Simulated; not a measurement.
# C5H5F3: the cost of one run

Computed with an electronic-structure code, Gaussian basis. Level: the settings change from run to run.

## Step 1: The geometry

An earlier PBE0-D4 in a triple-zeta def2 set relaxation fixed the geometry.

SMILES `FC1=CCCC1(F)F`, 13 atoms, charge 0, spin multiplicity 1.

Atoms are counted from 1 here; the program's logs count them from 0.

Bond lengths: F1–C2 1.323 Å, C2–C3 1.322 Å, C2–C6 1.495 Å, C3–C4 1.497 Å, C3–H9 1.082 Å, C4–C5 1.540 Å, C4–H10 1.094 Å, C4–H11 1.093 Å, C5–C6 1.521 Å, C5–H12 1.089 Å, C5–H13 1.090 Å, C6–F7 1.365 Å, C6–F8 1.360 Å. Angles: F1–C2–C3 127.6°, F1–C2–C6 119.2°, C3–C2–C6 113.2°, C2–C3–C4 110.9°, C2–C3–H9 124.9°, C4–C3–H9 124.2°, C3–C4–C5 104.6°, C3–C4–H10 110.6°, C3–C4–H11 111.8°, C5–C4–H10 111.7°, C5–C4–H11 111.7°, H10–C4–H11 106.6°, C4–C5–C6 106.1°, C4–C5–H12 113.4°, C4–C5–H13 110.9°, C6–C5–H12 110.1°, C6–C5–H13 108.0°, H12–C5–H13 108.2° and more.

## Step 2: PBE0-DH/aug-pcseg-2

Contents of in.yaml:

```yaml
crystal:
  periodic: [false, false, false]
  atoms:
    - {symbol: F, position_ang: [-1.453254, -0.639504, 2.090382]}
    - {symbol: C, position_ang: [-0.710835, -0.441077, 1.013835]}
    - {symbol: C, position_ang: [-0.212267, -1.355064, 0.198674]}
    - {symbol: C, position_ang: [0.603480, -0.719134, -0.882860]}
    - {symbol: C, position_ang: [0.382570, 0.793337, -0.695810]}
    - {symbol: C, position_ang: [-0.320389, 0.954150, 0.643297]}
    - {symbol: F, position_ang: [0.493995, 1.496254, 1.595656]}
    - {symbol: F, position_ang: [-1.396041, 1.783143, 0.574337]}
    - {symbol: H, position_ang: [-0.350509, -2.422627, 0.307889]}
    - {symbol: H, position_ang: [1.658870, -0.989559, -0.778908]}
    - {symbol: H, position_ang: [0.292695, -1.053690, -1.875929]}
    - {symbol: H, position_ang: [1.306891, 1.369724, -0.705742]}
    - {symbol: H, position_ang: [-0.274705, 1.189345, -1.470121]}
basis:
  gaussian: {orbitals: aug-pcseg-2}
hamiltonian: {xc: {name: PBE0-DH}}
output: {forces: true}
```

The run is started by

```console
dft run in.yaml --threads 4 --pin off --events-out ev --progress --plain --max-ram 11315MiB
```

What time and memory should one allow on 4 threads of Arm Neoverse V2, shared host?

About 2 min, with a peak of 3.9 GiB.
